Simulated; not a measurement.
# AlB2As3: from a guess to a relaxed structure

The task: take a trial cell of AlB2As3 to zero force and stress.

Computed with an electronic-structure code (DFT PBE, scalar-relativistic, plane waves, PAW, unless a step's input says otherwise).

**1. The starting structure**

Symmetry: P6/mmm, No. 191, hexagonal system. Conventional cell: a = 4.577 Å, b = 4.577 Å, c = 5.852 Å, α = 90.00°, β = 90.00°, γ = 120.00°. Al (site symmetry 6/mmm) is surrounded by 2 B at 1.49 Å. B (site symmetry 6mm) has 1 As at 1.44 Å and 1 Al at 1.49 Å as nearest neighbours. Around As (site symmetry -6m2) lie 3 As at 2.64 Å and 3 Al at 2.64 Å and 6 B at 3.03 Å. As (site symmetry 6/mmm) is surrounded by 2 B at 1.44 Å.

Structure file:

```cif
data_structure
_symmetry_space_group_name_H-M 'P 1'
_symmetry_Int_Tables_number 1
_cell_length_a 4.5772
_cell_length_b 4.5772
_cell_length_c 5.8522
_cell_angle_alpha 90.000
_cell_angle_beta 90.000
_cell_angle_gamma 120.000
_cell_volume 106.18
loop_
_atom_site_label
_atom_site_type_symbol
_atom_site_fract_x
_atom_site_fract_y
_atom_site_fract_z
_atom_site_occupancy
Al1 Al 0.00000 0.00000 0.50000 1
B1 B 0.00000 0.00000 0.24536 1
B2 B 0.00000 0.00000 0.75464 1
As1 As 0.33333 0.66667 0.50000 1
As2 As 0.66667 0.33333 0.50000 1
As3 As 0.00000 0.00000 0.00000 1
```

A structure generator made this guess: random cell by space group and Wyckoff sites (P6/mmm, No. 191). Its size is a rough estimate.

**2. Probe: one point on a coarse mesh**

File input.yaml:

```yaml
crystal:
  lattice:
    - [4.5771814, 0.0, 0.0]
    - [-2.2885907, 3.96395537, 0.0]
    - [0.0, 0.0, 5.85223625]
  atoms:
    - { symbol: Al, position: [0.0, 0.0, 0.5] }
    - { symbol: B, position: [0.0, 0.0, 0.24536062] }
    - { symbol: B, position: [0.0, 0.0, 0.75463938] }
    - { symbol: As, position: [0.33333333, 0.66666667, 0.5] }
    - { symbol: As, position: [0.66666667, 0.33333333, 0.5] }
    - { symbol: As, position: [0.0, 0.0, 0.0] }
basis:
  ecutwfc: 420
kpoints:
  mp_grid: { grid: [6, 6, 4] }
hamiltonian:
  xc: pbe
scf:
  occupations: { method: gaussian, width: 0.1 }
  lower_state_search: "off"
output:
  forces: true
  stress: true
  eigenvalues: true
```

The run is started by

```
dft run input.yaml --threads 1 --pin off --max-ram 2560MiB --backend cpu --events-out ev --progress --plain --runs-dir out
```

The log of the run, cut to the lines that bear on the results:

```text
[...]
SCF converged after 8 iterations
Free energy (F): -15395.226919 eV
[...]
E sigma→0 (E₀):  -15395.216095 eV
Entropy (-TS):   -0.021647 eV (-3.608 meV/atom)
Fermi energy:    7.622194 eV
[...]
--- Forces (eV/Å), atoms counted from 1 ---
  atom   1  Al     0.00000000     0.00000000     0.00000000
  atom   2  B      0.00000000    -0.00000000     4.04660791
  atom   3  B      0.00000000    -0.00000000    -4.04660791
  atom   4  As     0.00000000     0.00000000     0.00000000
  atom   5  As     0.00000000    -0.00000000     0.00000000
  atom   6  As     0.00000000     0.00000000     0.00000000
[...]
--- Stress (GPa, compression-positive) ---
        7.939987       0.000000       0.000000
       -0.000000       7.939987       0.000000
        0.000000       0.000000     204.744056
  P = ⅓ Tr σ = 73.5413 GPa (735.413 kbar)
--- Band table (eV; the first three rows and the last of 21) ---
[...]
```

Wall time 5.4 s (1 thread of Arm Neoverse V1, shared host); peak memory 0.44 GiB.

Read-out: pressure 73.5 GPa, largest force 4.05 eV/Å, gap on this mesh none (metal). A cheap, loose relaxation comes first.

**3. A loose first relaxation**

input.yaml, as its differences from that of step 2:

```diff
@@ -25 +25,6 @@
   eigenvalues: true
+relax:
+  adjacent_minimum: "off"
+  f_tol: 0.04
+  max_steps: 70
+  cell: { stress_tol: 0.4 }
```

The run is started by

```
dft run input.yaml --threads 1 --pin off --max-ram 2560MiB --backend cpu --events-out ev --progress --plain --runs-dir out
```

The log of the run:

```text
Warning: RAYON_NUM_THREADS=1 ignored (pool sized by the plan → 1); use --threads N
Engine: dft, aarch64-unknown-linux-gnu
Pseudopotentials: kind: paw
Pseudopotential: Al, paw, valence charge 3, recommended cutoff 420 eV (normal), Al.paw
Pseudopotential: B, paw, valence charge 3, recommended cutoff 420 eV (normal), B.paw
Pseudopotential: As, paw, valence charge 15, recommended cutoff 420 eV (normal), As.paw
Functional definition: PBE
  parameter kappa = 0.804
  parameter beta = 0.06672455060314922
  exchange = pbe_x(kappa = kappa, mu = beta*pi^2/3)
  correlation = pbe_c(beta = beta)
Crystal: 6 atoms, lattice volume = 106.181 Å³
Basis set: ecut = 420 eV, 2101 PW (Γ), exchange–correlation on 64×64×80 points (8 copies of the dense FFT grid, shifted against one another)
Bands: 33, of which v1, the nominal top of the filled ones, is band 27 counted from 1 (26 counted from 0)
Symmetry: 24 space group operations
Space group: P6/mmm (ITA 191), of the structure as read, at distance tolerance 4.7e-5 Å
k-points: 21 of 144
Non-local potential: Al, projectors of the file, l = 0: 2, l = 1: 2, l = 2: 1
Non-local potential: B, projectors of the file, l = 0: 2, l = 1: 2, l = 2: 1
Non-local potential: As, projectors of the file, l = 0: 2, l = 1: 2, l = 2: 3, l = 3: 1
PAW form: soft (Blöchl's): semilocal exchange-correlation on the pseudo side does not see the compensation charge
PAW one-centre angular grid: Al, 110 points (default); XC on 64 Gauss nodes
PAW one-centre angular grid: B, 110 points (default); XC on 64 Gauss nodes
PAW one-centre angular grid: As, 590 points (default); XC on 64 Gauss nodes
Initial density: superposition of atomic densities (neutral atoms: chi_scale 0, normalization atom), corrected by the library's trained network
Initial wavefunctions: pseudopotential atomic-orbital guess
Functional: x = pbe(κ = 0.804, μ = 0.2195149727645171), c = pbe(β = 0.06672455060314922)
SCF iter   1: F=—  HF=-15395.335823 eV  |F-HF|=—  |Δ(HF+E_count)|=         —  Δρ=1.49e-2  dr2=5.15e-1  ethr=1.77e-3  ⟨swp⟩=6.7  Hψ=2969  notcnv=0
preconditioner: auto → LDOS  [metal: Δε(μ)=0.031 eV  Ē_g=8.722 eV  σ=0.100 eV  W_gap=0.18  n_scr=22 (ndim 8)  ℏωp=17.7 eV  f_vac=0.135  D(μ)=4.09/eV (n_scr^D=22)  β→1.0]
SCF iter   2: F=—  HF=-15395.228748 eV  |F-HF|=—  |Δ(HF+E_count)|=   1.07e-1  Δρ=4.00e-3  dr2=2.60e-2  ethr=9.54e-4  ⟨swp⟩=2.6  Hψ=1072  notcnv=0  defer=17
SCF iter   3: F=—  HF=-15395.228599 eV  |F-HF|=—  |Δ(HF+E_count)|=   1.49e-4  Δρ=1.33e-3  dr2=4.63e-3  ethr=4.82e-5  ⟨swp⟩=2.0  Hψ=1088  notcnv=0  defer=17
SCF iter   4: F=—  HF=-15395.227515 eV  |F-HF|=—  |Δ(HF+E_count)|=   1.08e-3  Δρ=4.84e-4  dr2=7.46e-4  ethr=8.57e-6  ⟨swp⟩=2.0  Hψ=1084  notcnv=0  defer=17
SCF iter   5: F=—  HF=-15395.227063 eV  |F-HF|=—  |Δ(HF+E_count)|=   4.53e-4  Δρ=1.72e-4  dr2=7.07e-5  ethr=1.38e-6  ⟨swp⟩=2.0  Hψ=1033  notcnv=0  defer=17
SCF iter   6: F=—  HF=-15395.226919 eV  |F-HF|=—  |Δ(HF+E_count)|=   1.44e-4  Δρ=3.31e-5  dr2=2.53e-6  ethr=1.31e-7  ⟨swp⟩=2.0  Hψ=923  notcnv=0  defer=17
SCF iter   7: F=—  HF=-15395.226919 eV  |F-HF|=—  |Δ(HF+E_count)|=   1.90e-7  Δρ=9.65e-6  dr2=1.59e-7  ethr=4.69e-9  ⟨swp⟩=2.0  Hψ=1249  notcnv=0  defer=17
SCF iter   8: F=-15395.226919 eV  HF=-15395.226919 eV  |F-HF|=1.23e-8  |Δ(HF+E_count)|=   8.24e-8  Δρ=3.78e-6  dr2=2.56e-8  ethr=1.85e-10  ⟨swp⟩=9.8  Hψ=3238  notcnv=0
SCF 1 converged in 8 iterations: F = -15395.226919 eV  dr2 = 2.56e-8
relax step   1: F+E_penalty+E_count = -15395.22691898 eV  Δ(F+E_penalty+E_count) = +0.000e0 eV  max|allowed force component| = 4.047e0 eV/Å  Δτ_max = 0.0000 Å  P = +73.541 GPa  Ω = 106.181 Å³  (8 SCF iters, dr2 threshold 1.00e-7 eV, accepted)
Crystal: 6 atoms, lattice volume = 112.029 Å³
Basis set: ecut = 420 eV, 2211 PW (Γ), exchange–correlation on 64×64×80 points (8 copies of the dense FFT grid, shifted against one another)
Initial density: handed on by an earlier stage of this run
Initial wavefunctions: those handed on with the density
iter 1 solved again at ethr=2.45e-3 eV; its pass at ethr=3.10e-3 eV (dr2=1.32e0 eV) is discarded
SCF iter   1: F=—  HF=-15401.214815 eV  |F-HF|=—  |Δ(HF+E_count)|=         —  Δρ=2.39e-2  dr2=1.33e0  ethr=2.45e-3  ⟨swp⟩=1.0  Hψ=3511  notcnv=0
preconditioner: auto → LDOS  [metal: Δε(μ)=0.021 eV  Ē_g=8.500 eV  σ=0.100 eV  W_gap=0.12  n_scr=22 (ndim 8)  ℏωp=17.2 eV  f_vac=0.160  D(μ)=4.40/eV (n_scr^D=34)  β→1.0]
SCF iter   2: F=—  HF=-15400.899149 eV  |F-HF|=—  |Δ(HF+E_count)|=   3.16e-1  Δρ=9.30e-3  dr2=7.27e-2  ethr=2.45e-3  ⟨swp⟩=3.0  Hψ=1119  notcnv=0
SCF iter   3: F=—  HF=-15400.899634 eV  |F-HF|=—  |Δ(HF+E_count)|=   4.85e-4  Δρ=2.96e-3  dr2=2.10e-2  ethr=1.35e-4  ⟨swp⟩=2.0  Hψ=1321  notcnv=0  defer=19
SCF iter   4: F=—  HF=-15400.893914 eV  |F-HF|=—  |Δ(HF+E_count)|=   5.72e-3  Δρ=7.72e-4  dr2=1.46e-3  ethr=3.89e-5  ⟨swp⟩=2.0  Hψ=1100  notcnv=0  defer=19
SCF iter   5: F=—  HF=-15400.893365 eV  |F-HF|=—  |Δ(HF+E_count)|=   5.48e-4  Δρ=3.06e-4  dr2=4.17e-4  ethr=2.70e-6  ⟨swp⟩=2.0  Hψ=1024  notcnv=0  defer=19
SCF iter   6: F=—  HF=-15400.892955 eV  |F-HF|=—  |Δ(HF+E_count)|=   4.10e-4  Δρ=1.15e-4  dr2=3.92e-5  ethr=7.72e-7  ⟨swp⟩=2.0  Hψ=1024  notcnv=0  defer=19
SCF iter   7: F=—  HF=-15400.892951 eV  |F-HF|=—  |Δ(HF+E_count)|=   3.52e-6  Δρ=2.13e-5  dr2=1.51e-6  ethr=7.26e-8  ⟨swp⟩=2.1  Hψ=935  notcnv=0  defer=19
SCF iter   8: F=-15400.892951 eV  HF=-15400.892951 eV  |F-HF|=2.09e-8  |Δ(HF+E_count)|=   3.65e-7  Δρ=9.04e-6  dr2=1.04e-7  ethr=1.11e-9  ⟨swp⟩=9.0  Hψ=3143  notcnv=0
SCF 2 converged in 8 iterations: F = -15400.892951 eV  dr2 = 1.04e-7
relax step   2: F+E_penalty+E_count = -15400.89295103 eV  Δ(F+E_penalty+E_count) = -5.666e0 eV  max|allowed force component| = 2.137e-2 eV/Å  Δτ_max = 0.0087 Å  P = +52.740 GPa  Ω = 112.029 Å³  energy of the carried Pulay correction = -2.507e-3 eV  (8 SCF iters, dr2 threshold 6.00e-7 eV, accepted)
Crystal: 6 atoms, lattice volume = 118.147 Å³
Basis set: ecut = 420 eV, 2307 PW (Γ), exchange–correlation on 64×64×80 points (8 copies of the dense FFT grid, shifted against one another)
iter 1 solved again at ethr=1.96e-3 eV; its pass at ethr=3.10e-3 eV (dr2=1.06e0 eV) is discarded
SCF iter   1: F=—  HF=-15405.130571 eV  |F-HF|=—  |Δ(HF+E_count)|=         —  Δρ=2.04e-2  dr2=1.07e0  ethr=1.96e-3  ⟨swp⟩=1.0  Hψ=3508  notcnv=0
preconditioner: auto → LDOS  [metal: Δε(μ)=0.078 eV  Ē_g=8.378 eV  σ=0.100 eV  W_gap=0.41  n_scr=22 (ndim 8)  ℏωp=16.7 eV  f_vac=0.164  D(μ)=2.69/eV (n_scr^D=22)  β→1.0]
SCF iter   2: F=—  HF=-15404.890298 eV  |F-HF|=—  |Δ(HF+E_count)|=   2.40e-1  Δρ=9.05e-3  dr2=1.29e-1  ethr=1.96e-3  ⟨swp⟩=3.0  Hψ=1155  notcnv=0
SCF iter   3: F=—  HF=-15404.862059 eV  |F-HF|=—  |Δ(HF+E_count)|=   2.82e-2  Δρ=2.21e-3  dr2=1.74e-2  ethr=2.39e-4  ⟨swp⟩=2.1  Hψ=1208  notcnv=0  defer=20
SCF iter   4: F=—  HF=-15404.859111 eV  |F-HF|=—  |Δ(HF+E_count)|=   2.95e-3  Δρ=6.65e-4  dr2=1.15e-3  ethr=3.23e-5  ⟨swp⟩=2.0  Hψ=1241  notcnv=0  defer=20
SCF iter   5: F=—  HF=-15404.858357 eV  |F-HF|=—  |Δ(HF+E_count)|=   7.54e-4  Δρ=2.49e-4  dr2=2.39e-4  ethr=2.14e-6  ⟨swp⟩=2.0  Hψ=1244  notcnv=0  defer=20
SCF iter   6: F=—  HF=-15404.857979 eV  |F-HF|=—  |Δ(HF+E_count)|=   3.78e-4  Δρ=8.06e-5  dr2=1.35e-5  ethr=4.42e-7  ⟨swp⟩=2.3  Hψ=826  notcnv=0  defer=20
SCF iter   7: F=-15404.857982 eV  HF=-15404.857982 eV  |F-HF|=3.33e-7  |Δ(HF+E_count)|=   2.94e-6  Δρ=1.78e-5  dr2=5.44e-7  ethr=1.11e-9  ⟨swp⟩=8.4  Hψ=3726  notcnv=0
SCF 3 converged in 7 iterations: F = -15404.857982 eV  dr2 = 5.44e-7
relax step   3: F+E_penalty+E_count = -15404.85798150 eV  Δ(F+E_penalty+E_count) = -3.965e0 eV  max|allowed force component| = 1.246e-1 eV/Å  Δτ_max = 0.0089 Å  P = +37.206 GPa  Ω = 118.147 Å³  energy of the carried Pulay correction = -4.990e-3 eV  (7 SCF iters, dr2 threshold 6.00e-7 eV, accepted)
[... from here on, the SCF cycles and remarks between the steps are left out ...]
relax step   4: F+E_penalty+E_count = -15407.56886849 eV  Δ(F+E_penalty+E_count) = -2.711e0 eV  max|allowed force component| = 2.152e-1 eV/Å  Δτ_max = 0.0088 Å  P = +24.976 GPa  Ω = 124.733 Å³  energy of the carried Pulay correction = -7.517e-3 eV  (7 SCF iters, dr2 threshold 6.00e-7 eV, accepted)
relax step   5: F+E_penalty+E_count = -15409.33811471 eV  Δ(F+E_penalty+E_count) = -1.769e0 eV  max|allowed force component| = 1.851e-1 eV/Å  Δτ_max = 0.0145 Å  P = +14.941 GPa  Ω = 132.121 Å³  energy of the carried Pulay correction = -1.019e-2 eV  (7 SCF iters, dr2 threshold 6.00e-7 eV, accepted)
relax step   6: F+E_penalty+E_count = -15410.28791874 eV  Δ(F+E_penalty+E_count) = -9.498e-1 eV  max|allowed force component| = 3.735e-1 eV/Å  Δτ_max = 0.0038 Å  P = +6.875 GPa  Ω = 139.649 Å³  energy of the carried Pulay correction = -1.275e-2 eV  (7 SCF iters, dr2 threshold 6.00e-7 eV, accepted)
relax step   7: F+E_penalty+E_count = -15410.60443159 eV  Δ(F+E_penalty+E_count) = -3.165e-1 eV  max|allowed force component| = 4.089e-1 eV/Å  Δτ_max = 0.0252 Å  P = +0.588 GPa  Ω = 148.458 Å³  energy of the carried Pulay correction = -1.555e-2 eV  (7 SCF iters, dr2 threshold 6.00e-7 eV, accepted)
relax step   8: F+E_penalty+E_count = -15410.60935221 eV  Δ(F+E_penalty+E_count) = -4.921e-3 eV  max|allowed force component| = 6.875e-2 eV/Å  Δτ_max = 0.0074 Å  P = -0.103 GPa  Ω = 149.421 Å³  energy of the carried Pulay correction = -1.585e-2 eV  (5 SCF iters, dr2 threshold 6.00e-7 eV, accepted)
relax step   9: F+E_penalty+E_count = -15410.60961639 eV  Δ(F+E_penalty+E_count) = -2.642e-4 eV  max|allowed force component| = 1.456e-3 eV/Å  Δτ_max = 0.0012 Å  P = -0.002 GPa  Ω = 149.175 Å³  energy of the carried Pulay correction = -1.577e-2 eV  (4 SCF iters, dr2 threshold 2.95e-7 eV, accepted)
relax step  10: F+E_penalty+E_count = -15410.86797753 eV  Δ(F+E_penalty+E_count) = -2.584e-1 eV  max|allowed force component| = 4.300e-2 eV/Å  Δτ_max = 0.0000 Å  P = +1.841 GPa  Ω = 149.175 Å³  stress off target by 4.13e0 GPa  SCF on the basis re-selected at this cell (its energy is not comparable with the rows above)  (7 SCF iters)
relax step  11: F+E_penalty+E_count = -15410.90022665 eV  Δ(F+E_penalty+E_count) = -3.225e-2 eV  max|allowed force component| = 3.100e-3 eV/Å  Δτ_max = 0.0060 Å  P = +0.339 GPa  Ω = 152.482 Å³  energy of the carried Pulay correction = -1.005e-3 eV  (6 SCF iters, dr2 threshold 6.00e-7 eV, accepted)
relax step  12: F+E_penalty+E_count = -15410.90150196 eV  Δ(F+E_penalty+E_count) = -1.275e-3 eV  max|allowed force component| = 8.361e-4 eV/Å  Δτ_max = 0.0014 Å  P = +0.009 GPa  Ω = 153.206 Å³  energy of the carried Pulay correction = -1.251e-3 eV  (5 SCF iters, dr2 threshold 6.00e-7 eV, accepted)
iter 1 solved again at ethr=1.82e-7 eV; its pass at ethr=3.10e-3 eV (dr2=9.84e-5 eV) is discarded
SCF iter   1: F=—  HF=-15410.902903 eV  |F-HF|=—  |Δ(HF+E_count)|=         —  Δρ=3.66e-5  dr2=2.27e-7  ethr=1.82e-7  ⟨swp⟩=3.1  Hψ=4480  notcnv=0
preconditioner: auto → LDOS  [metal: Δε(μ)=0.065 eV  Ē_g=7.364 eV  σ=0.100 eV  W_gap=0.35  n_scr=34 (ndim 8)  ℏωp=14.7 eV  f_vac=0.186  D(μ)=2.27/eV (n_scr^D=10)  β→1.0]
SCF iter   2: F=—  HF=-15410.902769 eV  |F-HF|=—  |Δ(HF+E_count)|=   1.34e-4  Δρ=5.36e-6  dr2=5.35e-8  ethr=4.20e-10  ⟨swp⟩=2.6  Hψ=1317  notcnv=0
SCF iter   3: F=—  HF=-15410.902769 eV  |F-HF|=—  |Δ(HF+E_count)|=   1.23e-7  Δρ=2.49e-6  dr2=8.17e-9  ethr=9.91e-11  ⟨swp⟩=2.0  Hψ=1267  notcnv=0
SCF iter   4: F=-15410.902769 eV  HF=-15410.902769 eV  |F-HF|=8.93e-10  |Δ(HF+E_count)|=   3.61e-8  Δρ=6.08e-7  dr2=7.81e-10  ethr=7.11e-12  ⟨swp⟩=6.4  Hψ=2912  notcnv=0
SCF 13 converged in 4 iterations: F = -15410.902769 eV  dr2 = 7.81e-10
relax step  13: F+E_penalty+E_count = -15410.90276871 eV  Δ(F+E_penalty+E_count) = -1.267e-3 eV  max|allowed force component| = 4.883e-4 eV/Å  Δτ_max = 0.0000 Å  P = +0.007 GPa  Ω = 153.206 Å³  stress off target by 5.39e-2 GPa  SCF on the basis re-selected at this cell (its energy is not comparable with the rows above)  (4 SCF iters)
basis re-selected at this cell: Δ(F+E_penalty+E_count) = -1.267e-3 eV, ΔP = -0.001 GPa vs the last step (what re-selecting the basis moved, of the pressure what is left beyond the Pulay correction that the steps carried, after the strain that the cell walked since its last selection, with what the two solves' SCF thresholds leave and, on support functions, any second-order correction that the steps lacked; it is no measure of the basis error at this ecutwfc). This SCF's stress stands 5.39e-2 GPa from its target on what of the cell is left free (relax.cell.stress_tol is 4.00e-1 GPa) and its largest allowed force component is 4.88e-4 eV/Å (relax.f_tol is 4.00e-2 eV/Å): within both
SCF converged after 4 iterations
Free energy (F): -15410.902769 eV
Harris-Foulkes:  -15410.902769 eV  (|F-HF|=8.93e-10)
Internal energy: -15410.891426 eV  (E = F + TS)
E sigma→0 (E₀):  -15410.897097 eV
Entropy (-TS):   -0.011343 eV (-1.891 meV/atom)
Fermi energy:    4.173838 eV
--- Per-component energies (eV) ---
  E_band       = -977.544967
  E_kinetic    = 411.671020
  E_local      = -7663.826579  (includes V_loc(G=0)·N_el)
  E_nonlocal   = -1974.309396
  E_hartree    = 3946.236500
  E_xc         = -333.741381
  E_vxc        = -332.158736  (∫ρ·V_xc dr)
  E_paw        = -6129.106961  (= ΣΔE_a)
  E_vpaw       = 688.604694  (= ΣTr[D̂ρ^β])
  E_aug_tail   = 0.000016  (compensation charges beyond the density's cutoff)
  E_ewald      = -3667.814645
  E_smearing   = -0.011343  (= −TS)
  E_closure    = 0.000000  (closes the sum)
  Σ components = -15410.902769   (vs F -15410.902769, Δ=0.00e0)
--- Forces (eV/Å), atoms counted from 1 ---
  atom   1  Al     0.00000000     0.00000000     0.00000000
  atom   2  B      0.00000000     0.00000000    -0.00048834
  atom   3  B      0.00000000     0.00000000     0.00048834
  atom   4  As     0.00000000     0.00000000     0.00000000
  atom   5  As     0.00000000    -0.00000000     0.00000000
  atom   6  As    -0.00000000     0.00000000     0.00000000
  max |Σ_I F_I| component: 4.63e-18 eV/Å
--- Stress (GPa, compression-positive) ---
       -0.016115       0.000000       0.000000
        0.000000      -0.016115       0.000000
        0.000000       0.000000       0.053917
  P = ⅓ Tr σ = 0.0072 GPa (0.072 kbar)
--- Band table (eV; the first three rows and the last of 21) ---
  k-point 0: bands = ["-31.8794", "-31.8794", "-31.8546", "-31.8546", "-31.8111", "-31.8111", "-31.8070", "-31.7953", "-31.7953", "-31.7735", "-31.2049", "-31.1046", "-31.1046", "-31.1039", "-31.1039", "-9.0694", "-7.6793", "-3.6901", "-3.6574", "-0.8226", "-0.0233", "0.4165", "0.4165", "1.5130", "1.5130", "3.3331", "3.3331", "3.6618", "4.8184", "4.8184", "5.6764", "5.8486", "7.7270"]
  k-point 1: bands = ["-31.8794", "-31.8794", "-31.8546", "-31.8546", "-31.8111", "-31.8111", "-31.8070", "-31.7953", "-31.7953", "-31.7735", "-31.2049", "-31.1046", "-31.1046", "-31.1039", "-31.1039", "-9.0569", "-7.7134", "-3.6574", "-3.5678", "-1.0503", "0.0569", "0.4167", "0.4167", "1.6069", "1.6069", "2.9342", "2.9342", "3.4897", "5.4529", "5.4529", "5.6731", "6.4688", "7.8651"]
  k-point 2: bands = ["-31.8794", "-31.8794", "-31.8546", "-31.8546", "-31.8111", "-31.8111", "-31.8070", "-31.7953", "-31.7953", "-31.7735", "-31.2049", "-31.1046", "-31.1046", "-31.1039", "-31.1039", "-9.0439", "-7.7474", "-3.6573", "-3.4304", "-1.2690", "0.1142", "0.4169", "0.4169", "1.7407", "1.7407", "2.5986", "2.5986", "3.3573", "5.6697", "6.2296", "6.2296", "7.4546", "7.5979"]
  k-point 20: bands = ["-31.8984", "-31.8708", "-31.8708", "-31.8353", "-31.8129", "-31.8032", "-31.8032", "-31.7935", "-31.7862", "-31.7862", "-31.2049", "-31.1045", "-31.1045", "-31.1039", "-31.1039", "-7.6490", "-7.0031", "-7.0031", "-4.3865", "-2.3256", "-0.3906", "1.4717", "1.4717", "2.2292", "2.6430", "2.6430", "3.5384", "3.5384", "5.2811", "5.2811", "8.0526", "8.0526", "8.2289"]
--- Relaxed structure (11 steps of the walk, 11 accepted, 2 SCFs on fresh bases) ---
  F+E_penalty+E_count = -15410.90276871 eV   max|allowed force component| = 4.883e-4 eV/Å   (the final SCF, on the basis selected at the relaxed cell)
  cell:  # Å, volume = 153.2055 Å³
    - [4.782112712026067, 0.0, 0.0]
    - [-2.3910563560130336, 4.141431092375072, 0.0]
    - [0.0, 0.0, 7.735782338109248]
  atoms:
    - { symbol: Al, position: [-1.6244285378961314e-36, -3.268593802436849e-37, 0.5] }
    - { symbol: B, position: [-1.4809510280647372e-36, 1.7924546658524624e-37, 0.23617908751766506] }
    - { symbol: B, position: [-1.3296063933952386e-36, -8.32964227072616e-37, 0.763820912482335] }
    - { symbol: As, position: [0.3333333333333333, 0.6666666666666666, 0.5] }
    - { symbol: As, position: [0.6666666666666666, 0.3333333333333333, 0.5] }
    - { symbol: As, position: [-1.217760436490653e-36, -3.901224860973014e-37, 0.0] }
```

It took 87 s on 1 thread of Arm Neoverse V1, shared host; peak memory 0.49 GiB.

Relaxation path:

```csv
step,E - E(step 1) (eV/cell),largest force component (eV/Å),pressure (GPa),volume (Å³)
1,0.0000,4.0466,73.54,106.18
2,-5.6660,0.0214,52.74,112.03
3,-9.6311,0.1246,37.21,118.15
4,-12.3419,0.2152,24.98,124.73
5,-14.1112,0.1851,14.94,132.12
6,-15.0610,0.3735,6.88,139.65
7,-15.3775,0.4089,0.59,148.46
8,-15.3824,0.0687,-0.10,149.42
9,-15.3827,0.0015,0.00,149.17
10,-15.6411,0.0430,1.84,149.17
11,-15.6733,0.0031,0.34,152.48
12,-15.6746,0.0008,0.01,153.21
13,-15.6758,0.0005,0.01,153.21
```

Step 1 is the start. Steps 10, 13 each repeat the geometry before them on a plane-wave basis chosen anew, so the energy can jump there without any move.

|  | before | after | change |
| --- | --- | --- | --- |
| a (Å) | 4.577 | 4.782 | +4.5 % |
| b (Å) | 4.577 | 4.782 | +4.5 % |
| c (Å) | 5.852 | 7.736 | +32.2 % |
| volume (Å³/atom) | 17.70 | 25.53 | +44.3 % |
| shortest distance (Å) | 1.436 | 1.827 | +27.2 % |
| space group (0.01 Å) | P6/mmm | P6/mmm | same |

Forces and stress were held to the start's 24 operations: a distortion of lower symmetry was not tested.

[end of part 1 of 2]
